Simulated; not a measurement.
# Sm2ZnTe3: a trial structure relaxed, part 2 of 3

Aim: relax a trial structure of Sm2ZnTe3 and see where it ends.

DFT PBE, scalar-relativistic, plane waves, PAW; 4f electrons in the core of a trivalent norm-conserving potential.

### Step 3. A loose first relaxation

input.yaml reads:

```yaml
crystal:
  lattice:
    - [6.73531589, 0.0, 0.0]
    - [-3.36765795, 5.83295467, 0.0]
    - [0.0, 0.0, 4.01944227]
  atoms:
    - { symbol: Sm, position: [0.33333333, 0.66666667, 0.0] }
    - { symbol: Sm, position: [0.66666667, 0.33333333, 0.0] }
    - { symbol: Zn, position: [0.0, 0.0, 0.0] }
    - { symbol: Te, position: [0.5, 0.0, 0.5] }
    - { symbol: Te, position: [0.5, 0.5, 0.5] }
    - { symbol: Te, position: [0.0, 0.5, 0.5] }
basis:
  ecutwfc: 690
kpoints:
  mp_grid: { grid: [3, 3, 4] }
hamiltonian:
  xc: pbe
  pseudopotentials:
    kind: paw
    paw: { Sm: "pseudopotentials/pbe/nc/lanthanide_3plus/Sm.nc.paw" }
scf:
  occupations: { method: gaussian, width: 0.1 }
  lower_state_search: "off"
output:
  forces: true
  stress: true
  eigenvalues: true
relax:
  adjacent_minimum: "off"
  f_tol: 0.04
  max_steps: 70
  cell: { stress_tol: 0.4 }
```

Launch:

```
> dft run input.yaml --threads 1 --pin off --max-ram 2560MiB --backend cpu --events-out ev --progress --plain --runs-dir out
```

Standard output:

```text
Warning: RAYON_NUM_THREADS=1 ignored (pool sized by the plan → 1); use --threads N
Sm: read from a norm-conserving record beside PAW files; such a site has no one-centre terms, and under a hybrid no exact exchange with its core (scaled_semilocal), whatever hamiltonian.pseudopotentials.frozen_core_exchange says
Engine: dft, aarch64-unknown-linux-gnu
Pseudopotentials: kind: paw
Pseudopotential: Sm, nc, valence charge 11, recommended cutoff 680.284656 eV (normal), <dir>
Pseudopotential: Zn, paw, valence charge 12, recommended cutoff 420 eV (normal), Zn.paw
Pseudopotential: Te, paw, valence charge 16, recommended cutoff 420 eV (normal), Te.paw
Functional definition: PBE
  parameter kappa = 0.804
  parameter beta = 0.06672455060314922
  exchange = pbe_x(kappa = kappa, mu = beta*pi^2/3)
  correlation = pbe_c(beta = beta)
Crystal: 6 atoms, lattice volume = 157.911 Å³
Basis set: ecut = 690 eV, 6551 PW (Γ), exchange–correlation on 120×120×72 points (8 copies of the dense FFT grid, shifted against one another)
Bands: 50, of which v1, the nominal top of the filled ones, is band 41 counted from 1 (40 counted from 0)
Symmetry: 24 space group operations
Space group: P6/mmm (ITA 191), of the structure as read, at distance tolerance 5.4e-5 Å
k-points: 9 of 36
Non-local potential: Sm, projectors of the file, l = 0: 2, l = 1: 2, l = 2: 2, l = 3: 1
Non-local potential: Zn, projectors of the file, l = 0: 2, l = 1: 2, l = 2: 3, l = 3: 1
Non-local potential: Te, projectors of the file, l = 0: 2, l = 1: 2, l = 2: 2, l = 3: 2
PAW form: soft (Blöchl's): semilocal exchange-correlation on the pseudo side does not see the compensation charge
PAW one-centre angular grid: Zn, 590 points (default); XC on 64 Gauss nodes
PAW one-centre angular grid: Te, 590 points (default); XC on 64 Gauss nodes
Initial density: superposition of atomic densities (chi_scale 0.1, normalization cell, long waves kept (reshape's long-wave potential 0.00 eV rms))
Initial wavefunctions: pseudopotential atomic-orbital guess
Functional: x = pbe(κ = 0.804, μ = 0.2195149727645171), c = pbe(β = 0.06672455060314922)
SCF iter   1: F=—  HF=-26443.192487 eV  |F-HF|=—  |Δ(HF+E_count)|=         —  Δρ=4.41e-2  dr2=8.43e0  ethr=3.10e-3  ⟨swp⟩=7.3  Hψ=1999  notcnv=0
preconditioner: auto → Kerker (q_TF=auto, 2.446 Å⁻¹)  [metal: Δε(μ)=0.071 eV  Ē_g=7.411 eV  σ=0.100 eV  W_gap=0.36  n_scr=44 (ndim 8)  ℏωp=17.7 eV  f_vac=0.000  D(μ)=3.61/eV (n_scr^D=26)]
SCF iter   2: F=—  HF=-26441.516809 eV  |F-HF|=—  |Δ(HF+E_count)|=    1.68e0  Δρ=2.39e-2  dr2=2.95e0  ethr=3.10e-3  ⟨swp⟩=3.0  Hψ=746  notcnv=0  defer=20
preconditioner: auto → Resta (q_TF=auto, 2.446 Å⁻¹)  ε∞=6.3  [insulator: Δε(μ)=0.107 eV  Ē_g=7.676 eV  σ=0.100 eV  W_gap=0.55  n_scr=44 (ndim 8)  ℏωp=17.7 eV  f_vac=0.000  D(μ)=4.08/eV (n_scr^D=32)  ε∞_Penn≈6.3]
SCF iter   3: F=—  HF=-26440.679247 eV  |F-HF|=—  |Δ(HF+E_count)|=   8.38e-1  Δρ=6.22e-3  dr2=2.27e-1  ethr=3.10e-3  ⟨swp⟩=3.4  Hψ=803  notcnv=0  defer=23
SCF iter   4: F=—  HF=-26440.633687 eV  |F-HF|=—  |Δ(HF+E_count)|=   4.56e-2  Δρ=4.73e-3  dr2=2.88e-2  ethr=2.77e-4  ⟨swp⟩=2.7  Hψ=769  notcnv=0  defer=28
SCF iter   5: F=—  HF=-26440.628668 eV  |F-HF|=—  |Δ(HF+E_count)|=   5.02e-3  Δρ=3.09e-3  dr2=1.25e-2  ethr=3.51e-5  ⟨swp⟩=3.0  Hψ=685  notcnv=0  defer=28
SCF iter   6: F=—  HF=-26440.622260 eV  |F-HF|=—  |Δ(HF+E_count)|=   6.41e-3  Δρ=8.14e-4  dr2=1.83e-3  ethr=1.53e-5  ⟨swp⟩=2.0  Hψ=639  notcnv=0  defer=28
SCF iter   7: F=—  HF=-26440.622673 eV  |F-HF|=—  |Δ(HF+E_count)|=   4.13e-4  Δρ=1.80e-4  dr2=1.12e-4  ethr=2.23e-6  ⟨swp⟩=2.0  Hψ=593  notcnv=0  defer=28
SCF iter   8: F=—  HF=-26440.622733 eV  |F-HF|=—  |Δ(HF+E_count)|=   6.04e-5  Δρ=6.52e-5  dr2=1.09e-5  ethr=1.36e-7  ⟨swp⟩=2.1  Hψ=631  notcnv=0  defer=28
SCF iter   9: F=—  HF=-26440.622638 eV  |F-HF|=—  |Δ(HF+E_count)|=   9.47e-5  Δρ=2.55e-5  dr2=2.43e-6  ethr=1.33e-8  ⟨swp⟩=2.3  Hψ=614  notcnv=0  defer=28
SCF iter  10: F=-26440.622638 eV  HF=-26440.622638 eV  |F-HF|=1.31e-10  |Δ(HF+E_count)|=   2.26e-9  Δρ=7.13e-6  dr2=7.90e-8  ethr=1.22e-10  ⟨swp⟩=13.4  Hψ=2652  notcnv=0
SCF 1 converged in 10 iterations: F = -26440.622638 eV  dr2 = 7.90e-8
relax step   1: F+E_penalty+E_count = -26440.62263825 eV  Δ(F+E_penalty+E_count) = +0.000e0 eV  max|allowed force component| = 1.193e-18 eV/Å  Δτ_max = 0.0000 Å  P = +24.613 GPa  Ω = 157.911 Å³  (10 SCF iters, dr2 threshold 1.00e-7 eV, accepted)
Crystal: 6 atoms, lattice volume = 178.471 Å³
Basis set: ecut = 690 eV, 7357 PW (Γ), exchange–correlation on 120×120×72 points (8 copies of the dense FFT grid, shifted against one another)
Initial density: handed on by an earlier stage of this run
Initial wavefunctions: those handed on with the density
iter 1 solved again at ethr=6.50e-4 eV; its pass at ethr=3.10e-3 eV (dr2=5.33e-1 eV) is discarded
SCF iter   1: F=—  HF=-26443.086877 eV  |F-HF|=—  |Δ(HF+E_count)|=         —  Δρ=9.47e-3  dr2=5.36e-1  ethr=6.50e-4  ⟨swp⟩=1.9  Hψ=2637  notcnv=0
preconditioner: auto → LDOS  [metal: Δε(μ)=0.095 eV  Ē_g=7.936 eV  σ=0.100 eV  W_gap=0.50  n_scr=44 (ndim 8)  ℏωp=16.7 eV  f_vac=0.028  D(μ)=1.25/eV (n_scr^D=6)  β→1.0]
SCF iter   2: F=—  HF=-26443.000280 eV  |F-HF|=—  |Δ(HF+E_count)|=   8.66e-2  Δρ=7.69e-3  dr2=3.17e-1  ethr=6.50e-4  ⟨swp⟩=4.4  Hψ=1017  notcnv=0
SCF iter   3: F=—  HF=-26442.909113 eV  |F-HF|=—  |Δ(HF+E_count)|=   9.12e-2  Δρ=1.88e-3  dr2=6.84e-3  ethr=3.87e-4  ⟨swp⟩=3.0  Hψ=834  notcnv=0  defer=21
SCF iter   4: F=—  HF=-26442.907050 eV  |F-HF|=—  |Δ(HF+E_count)|=   2.06e-3  Δρ=8.34e-4  dr2=1.32e-3  ethr=8.34e-6  ⟨swp⟩=3.0  Hψ=702  notcnv=0  defer=21
SCF iter   5: F=—  HF=-26442.906571 eV  |F-HF|=—  |Δ(HF+E_count)|=   4.79e-4  Δρ=1.70e-4  dr2=3.90e-5  ethr=1.61e-6  ⟨swp⟩=3.0  Hψ=706  notcnv=0  defer=21
SCF iter   6: F=—  HF=-26442.906500 eV  |F-HF|=—  |Δ(HF+E_count)|=   7.10e-5  Δρ=5.18e-5  dr2=4.20e-6  ethr=4.76e-8  ⟨swp⟩=2.1  Hψ=807  notcnv=0  defer=20
SCF iter   7: F=-26442.906503 eV  HF=-26442.906503 eV  |F-HF|=7.56e-8  |Δ(HF+E_count)|=   3.39e-6  Δρ=8.32e-6  dr2=1.07e-7  ethr=7.32e-10  ⟨swp⟩=14.2  Hψ=2877  notcnv=0
SCF 2 converged in 7 iterations: F = -26442.906503 eV  dr2 = 1.07e-7
relax step   2: F+E_penalty+E_count = -26442.90650324 eV  Δ(F+E_penalty+E_count) = -2.284e0 eV  max|allowed force component| = 1.658e-17 eV/Å  Δτ_max = 0.0000 Å  P = +11.906 GPa  Ω = 178.471 Å³  energy of the carried Pulay correction = -2.278e-4 eV  (7 SCF iters, dr2 threshold 6.00e-7 eV, accepted)
Crystal: 6 atoms, lattice volume = 197.260 Å³
Basis set: ecut = 690 eV, 8143 PW (Γ), exchange–correlation on 120×120×72 points (8 copies of the dense FFT grid, shifted against one another)
iter 1 solved again at ethr=4.06e-4 eV; its pass at ethr=3.10e-3 eV (dr2=3.33e-1 eV) is discarded
SCF iter   1: F=—  HF=-26444.131090 eV  |F-HF|=—  |Δ(HF+E_count)|=         —  Δρ=7.05e-3  dr2=3.31e-1  ethr=4.06e-4  ⟨swp⟩=1.9  Hψ=2915  notcnv=0
preconditioner: auto → Resta (q_TF=auto, 2.357 Å⁻¹)  ε∞=5.3  [insulator: Δε(μ)=0.212 eV  Ē_g=7.628 eV  σ=0.100 eV  W_gap=0.86  n_scr=44 (ndim 8)  ℏωp=15.9 eV  f_vac=0.036  D(μ)=0.29/eV (n_scr^D=0)  ε∞_Penn≈5.3]
SCF iter   2: F=—  HF=-26444.046090 eV  |F-HF|=—  |Δ(HF+E_count)|=   8.50e-2  Δρ=3.34e-3  dr2=8.31e-2  ethr=4.04e-4  ⟨swp⟩=3.4  Hψ=709  notcnv=0
SCF iter   3: F=—  HF=-26444.023689 eV  |F-HF|=—  |Δ(HF+E_count)|=   2.24e-2  Δρ=1.99e-3  dr2=9.06e-3  ethr=1.01e-4  ⟨swp⟩=3.7  Hψ=807  notcnv=0  defer=1
SCF iter   4: F=—  HF=-26444.019334 eV  |F-HF|=—  |Δ(HF+E_count)|=   4.35e-3  Δρ=8.34e-4  dr2=2.97e-3  ethr=1.11e-5  ⟨swp⟩=3.0  Hψ=852  notcnv=0  defer=5
SCF iter   5: F=—  HF=-26444.018626 eV  |F-HF|=—  |Δ(HF+E_count)|=   7.08e-4  Δρ=2.61e-4  dr2=5.60e-4  ethr=3.63e-6  ⟨swp⟩=2.0  Hψ=607  notcnv=0  defer=5
SCF iter   6: F=—  HF=-26444.018454 eV  |F-HF|=—  |Δ(HF+E_count)|=   1.72e-4  Δρ=1.22e-4  dr2=4.65e-5  ethr=6.83e-7  ⟨swp⟩=2.2  Hψ=669  notcnv=0  defer=5
SCF iter   7: F=—  HF=-26444.018492 eV  |F-HF|=—  |Δ(HF+E_count)|=   3.74e-5  Δρ=4.16e-5  dr2=4.08e-6  ethr=5.67e-8  ⟨swp⟩=2.2  Hψ=720  notcnv=0  defer=5
SCF iter   8: F=—  HF=-26444.018493 eV  |F-HF|=—  |Δ(HF+E_count)|=   1.01e-6  Δρ=2.08e-5  dr2=6.25e-7  ethr=4.97e-9  ⟨swp⟩=2.7  Hψ=816  notcnv=0  defer=5
SCF iter   9: F=-26444.018493 eV  HF=-26444.018493 eV  |F-HF|=1.77e-7  |Δ(HF+E_count)|=   5.37e-7  Δρ=7.85e-6  dr2=1.53e-7  ethr=7.32e-10  ⟨swp⟩=13.0  Hψ=2826  notcnv=0
SCF 3 converged in 9 iterations: F = -26444.018493 eV  dr2 = 1.53e-7
relax step   3: F+E_penalty+E_count = -26444.01849322 eV  Δ(F+E_penalty+E_count) = -1.112e0 eV  max|allowed force component| = 1.831e-17 eV/Å  Δτ_max = 0.0000 Å  P = +5.809 GPa  Ω = 197.260 Å³  energy of the carried Pulay correction = -4.050e-4 eV  (9 SCF iters, dr2 threshold 6.00e-7 eV, accepted)
[... 13 lines left out ...]
relax step   4: F+E_penalty+E_count = -26444.58774453 eV  Δ(F+E_penalty+E_count) = -5.693e-1 eV  max|allowed force component| = 1.156e-17 eV/Å  Δτ_max = 0.0000 Å  P = +2.314 GPa  Ω = 213.732 Å³  energy of the carried Pulay correction = -5.413e-4 eV  (8 SCF iters, dr2 threshold 6.00e-7 eV, accepted)
[... 13 lines left out ...]
relax step   5: F+E_penalty+E_count = -26444.79301989 eV  Δ(F+E_penalty+E_count) = -2.053e-1 eV  max|allowed force component| = 1.156e-17 eV/Å  Δτ_max = 0.0000 Å  P = +0.347 GPa  Ω = 227.332 Å³  energy of the carried Pulay correction = -6.400e-4 eV  (8 SCF iters, dr2 threshold 6.00e-7 eV, accepted)
[... 11 lines left out ...]
relax step   6: F+E_penalty+E_count = -26444.79639598 eV  Δ(F+E_penalty+E_count) = -3.376e-3 eV  max|allowed force component| = 1.793e-17 eV/Å  Δτ_max = 0.0000 Å  P = +0.034 GPa  Ω = 229.499 Å³  energy of the carried Pulay correction = -6.555e-4 eV  (6 SCF iters, dr2 threshold 4.70e-7 eV, accepted)
[... 11 lines left out ...]
relax step   7: F+E_penalty+E_count = -26444.87707568 eV  Δ(F+E_penalty+E_count) = -8.068e-2 eV  max|allowed force component| = 1.908e-17 eV/Å  Δτ_max = 0.0000 Å  P = +0.506 GPa  Ω = 229.499 Å³  stress off target by 6.52e-1 GPa  SCF on the basis re-selected at this cell (its energy is not comparable with the rows above)  (6 SCF iters)
[... 13 lines left out ...]
relax step   8: F+E_penalty+E_count = -26444.88624888 eV  Δ(F+E_penalty+E_count) = -9.173e-3 eV  max|allowed force component| = 1.831e-17 eV/Å  Δτ_max = 0.0000 Å  P = +0.082 GPa  Ω = 232.990 Å³  energy of the carried Pulay correction = -2.580e-5 eV  (7 SCF iters, dr2 threshold 6.00e-7 eV, accepted)
iter 1 solved again at ethr=2.08e-7 eV; its pass at ethr=3.10e-3 eV (dr2=1.71e-4 eV) is discarded
SCF iter   1: F=—  HF=-26444.886028 eV  |F-HF|=—  |Δ(HF+E_count)|=         —  Δρ=3.39e-5  dr2=5.25e-8  ethr=2.08e-7  ⟨swp⟩=4.2  Hψ=3073  notcnv=0
eigensolver tolerance schedule: the retry pair's looser diagonalisation over-reported the residual by 3250.67 of it (diagonalisation noise at 0.28 of the residual, at the tolerance the schedule requests for it); recorded, not acted on — ethr = c·dr2/N_el stays at c = 1.0e-1
preconditioner: auto → Resta (q_TF=auto, 2.292 Å⁻¹)  ε∞=5.4  [insulator: Δε(μ)=0.268 eV  Ē_g=6.979 eV  σ=0.100 eV  W_gap=0.94  n_scr=44 (ndim 8)  ℏωp=14.6 eV  f_vac=0.072  D(μ)=0.17/eV (n_scr^D=0)  ε∞_Penn≈5.4]
SCF iter   2: F=—  HF=-26444.886245 eV  |F-HF|=—  |Δ(HF+E_count)|=   2.16e-4  Δρ=1.71e-5  dr2=1.95e-8  ethr=6.40e-11  ⟨swp⟩=3.9  Hψ=1209  notcnv=0
SCF iter   3: F=—  HF=-26444.886281 eV  |F-HF|=—  |Δ(HF+E_count)|=   3.66e-5  Δρ=2.97e-6  dr2=4.56e-9  ethr=2.38e-11  ⟨swp⟩=3.0  Hψ=800  notcnv=0
SCF iter   4: F=-26444.886282 eV  HF=-26444.886282 eV  |F-HF|=8.63e-8  |Δ(HF+E_count)|=   7.77e-7  Δρ=1.03e-6  dr2=1.47e-9  ethr=4.68e-12  ⟨swp⟩=7.4  Hψ=1785  notcnv=0
SCF 9 converged in 4 iterations: F = -26444.886282 eV  dr2 = 1.47e-9
relax step   9: F+E_penalty+E_count = -26444.88628196 eV  Δ(F+E_penalty+E_count) = -3.307e-5 eV  max|allowed force component| = 1.850e-17 eV/Å  Δτ_max = 0.0000 Å  P = +0.083 GPa  Ω = 232.990 Å³  stress off target by 1.05e-1 GPa  SCF on the basis re-selected at this cell (its energy is not comparable with the rows above)  (4 SCF iters)
basis re-selected at this cell: Δ(F+E_penalty+E_count) = -3.307e-5 eV, ΔP = +0.000 GPa vs the last step (what re-selecting the basis moved, of the pressure what is left beyond the Pulay correction that the steps carried, after the strain that the cell walked since its last selection, with what the two solves' SCF thresholds leave and, on support functions, any second-order correction that the steps lacked; it is no measure of the basis error at this ecutwfc). This SCF's stress stands 1.05e-1 GPa from its target on what of the cell is left free (relax.cell.stress_tol is 4.00e-1 GPa) and its largest allowed force component is 1.85e-17 eV/Å (relax.f_tol is 4.00e-2 eV/Å): within both
SCF converged after 4 iterations
Free energy (F): -26444.886282 eV
Harris-Foulkes:  -26444.886282 eV  (|F-HF|=8.63e-8)
Internal energy: -26444.885424 eV  (E = F + TS)
E sigma→0 (E₀):  -26444.885853 eV
Entropy (-TS):   -0.000857 eV (-0.143 meV/atom)
Fermi energy:    6.412050 eV
--- Per-component energies (eV) ---
  E_band       = -1141.286270
  E_kinetic    = 1187.276105
  E_local      = -8163.955544  (includes V_loc(G=0)·N_el)
  E_nonlocal   = -249.957630
  E_hartree    = 4179.742180
  E_xc         = -1051.596092
  E_vxc        = -735.266499  (∫ρ·V_xc dr)
  E_paw        = -15815.964458  (= ΣΔE_a)
  E_vpaw       = -1538.870316  (= ΣTr[D̂ρ^β])
  E_aug_tail   = 0.000159  (compensation charges beyond the density's cutoff)
  E_ewald      = -6530.430145
  E_smearing   = -0.000857  (= −TS)
  E_closure    = -0.000000  (closes the sum)
  Σ components = -26444.886282   (vs F -26444.886282, Δ=0.00e0)
--- Forces (eV/Å), atoms counted from 1 ---
  atom   1  Sm     0.00000000    -0.00000000     0.00000000
  atom   2  Sm    -0.00000000     0.00000000     0.00000000
  atom   3  Zn     0.00000000     0.00000000     0.00000000
  atom   4  Te     0.00000000     0.00000000     0.00000000
  atom   5  Te    -0.00000000     0.00000000     0.00000000
  atom   6  Te    -0.00000000    -0.00000000     0.00000000
  max |Σ_I F_I| component: 1.68e-29 eV/Å
--- Stress (GPa, compression-positive) ---
        0.104753       0.000000       0.000000
        0.000000       0.104753       0.000000
        0.000000       0.000000       0.039101
  P = ⅓ Tr σ = 0.0829 GPa (0.829 kbar)
--- Band table (eV; the first three rows and the last of 9) ---
  k-point 0: bands = ["-35.3653", "-35.3628", "-29.7172", "-29.7150", "-29.7150", "-29.6976", "-29.6947", "-29.6947", "-29.6559", "-29.6559", "-29.6526", "-29.6469", "-29.6469", "-29.6466", "-29.6440", "-29.6440", "-29.6431", "-14.8107", "-14.8107", "-14.7606", "-14.7606", "-14.6517", "-14.6281", "-4.7857", "-3.8844", "-3.8844", "0.7546", "0.7714", "0.7714", "0.7921", "0.7921", "1.5459", "3.7032", "3.7032", "4.3184", "4.6342", "4.6342", "5.2738", "5.2738", "5.6916", "6.0325", "6.1938", "7.9096", "7.9096", "8.2453", "8.2453", "8.4324", "9.9434", "10.3445", "10.3445"]
  k-point 1: bands = ["-35.3616", "-35.3605", "-29.7158", "-29.7158", "-29.7151", "-29.6968", "-29.6937", "-29.6937", "-29.6559", "-29.6559", "-29.6526", "-29.6473", "-29.6473", "-29.6469", "-29.6433", "-29.6433", "-29.6433", "-14.7921", "-14.7921", "-14.7516", "-14.7442", "-14.7442", "-14.7235", "-4.3933", "-3.8747", "-3.8747", "0.7720", "0.7720", "0.7789", "0.7805", "0.7805", "2.3356", "3.4396", "3.5504", "3.5504", "3.8425", "3.8425", "4.9616", "5.0570", "5.0570", "6.2631", "7.5409", "8.7505", "8.7505", "8.8089", "8.9328", "8.9328", "9.4771", "9.4771", "9.6168"]
  k-point 2: bands = ["-35.3581", "-35.3579", "-29.7166", "-29.7166", "-29.7130", "-29.6960", "-29.6927", "-29.6927", "-29.6558", "-29.6558", "-29.6525", "-29.6476", "-29.6476", "-29.6472", "-29.6434", "-29.6425", "-29.6425", "-14.8481", "-14.8162", "-14.7733", "-14.7733", "-14.7277", "-14.7277", "-3.9333", "-3.8662", "-3.8662", "0.7691", "0.7691", "0.7723", "0.7723", "0.8004", "2.1893", "3.1928", "3.1928", "3.2924", "3.2924", "3.3787", "5.5711", "5.6820", "5.6820", "6.5312", "7.4097", "7.4097", "8.6043", "8.7500", "8.8564", "8.8564", "9.4196", "9.4196", "9.8126"]
  k-point 8: bands = ["-35.3580", "-35.3580", "-29.7166", "-29.7148", "-29.7148", "-29.6943", "-29.6943", "-29.6927", "-29.6559", "-29.6542", "-29.6542", "-29.6476", "-29.6474", "-29.6474", "-29.6430", "-29.6430", "-29.6425", "-14.8322", "-14.8322", "-14.7751", "-14.7506", "-14.7506", "-14.7259", "-3.9013", "-3.9013", "-3.8742", "0.7719", "0.7719", "0.7722", "0.7722", "0.8030", "2.7058", "2.7058", "3.2731", "3.4238", "3.4238", "3.7056", "4.5804", "5.1884", "5.6866", "5.6866", "7.9419", "7.9419", "8.5985", "8.7212", "9.0461", "9.8970", "9.8970", "10.1473", "10.1473"]
--- Relaxed structure (7 steps of the walk, 7 accepted, 2 SCFs on fresh bases) ---
  F+E_penalty+E_count = -26444.88628196 eV   max|allowed force component| = 1.850e-17 eV/Å   (the final SCF, on the basis selected at the relaxed cell)
  cell:  # Å, volume = 232.9905 Å³
    - [8.09432074963397, 3.4692197280247568e-9, -3.999844268640378e-34]
    - [-4.047160377821418, 7.009887393827911, 2.259719641900005e-34]
    - [-2.386991698767809e-34, 1.7902437740758545e-35, 4.106262991182451]
  atoms:
    - { symbol: Sm, position: [0.3333333333333333, 0.6666666666666665, 1.3363823550460978e-51] }
    - { symbol: Sm, position: [0.6666666666666666, 0.33333333333333326, 1.6036588260553174e-50] }
    - { symbol: Zn, position: [2.2274825386343e-35, 5.239328110954043e-35, 0.0] }
    - { symbol: Te, position: [0.49999999999999994, 5.1698788283287286e-26, 0.49999999999999994] }
    - { symbol: Te, position: [0.5, 0.5, 0.49999999999999994] }
    - { symbol: Te, position: [1.410638394652143e-35, 0.49999999999999994, 0.49999999999999994] }
```

It took 2 min on 1 thread of Arm Neoverse V1, shared host; peak memory 0.65 GiB.

Step by step:

| step | E - E(step 1) (eV/cell) | largest force component (eV/Å) | pressure (GPa) | volume (Å³) |
| --- | --- | --- | --- | --- |
| 1 | 0.0000 | 0.0000 | 24.61 | 157.91 |
| 2 | -2.2839 | 0.0000 | 11.91 | 178.47 |
| 3 | -3.3959 | 0.0000 | 5.81 | 197.26 |
| 4 | -3.9651 | 0.0000 | 2.31 | 213.73 |
| 5 | -4.1704 | 0.0000 | 0.35 | 227.33 |
| 6 | -4.1738 | 0.0000 | 0.03 | 229.50 |
| 7 | -4.2544 | 0.0000 | 0.51 | 229.50 |
| 8 | -4.2636 | 0.0000 | 0.08 | 232.99 |
| 9 | -4.2636 | 0.0000 | 0.08 | 232.99 |

Step 1 is the start. Steps 7, 9 each repeat the geometry before them on a plane-wave basis chosen anew, so the energy can jump there without any move.

|  | before | after | change |
| --- | --- | --- | --- |
| a (Å) | 6.735 | 8.094 | +20.2 % |
| b (Å) | 6.735 | 8.094 | +20.2 % |
| c (Å) | 4.019 | 4.106 | +2.2 % |
| volume (Å³/atom) | 26.32 | 38.83 | +47.5 % |
| shortest distance (Å) | 2.796 | 3.110 | +11.2 % |
| space group (0.01 Å) | P6/mmm | P6/mmm | same |

The run keeps the 24 symmetry operations of the start, so it could not have lowered the symmetry.

(Continued in part 3 of 3.)
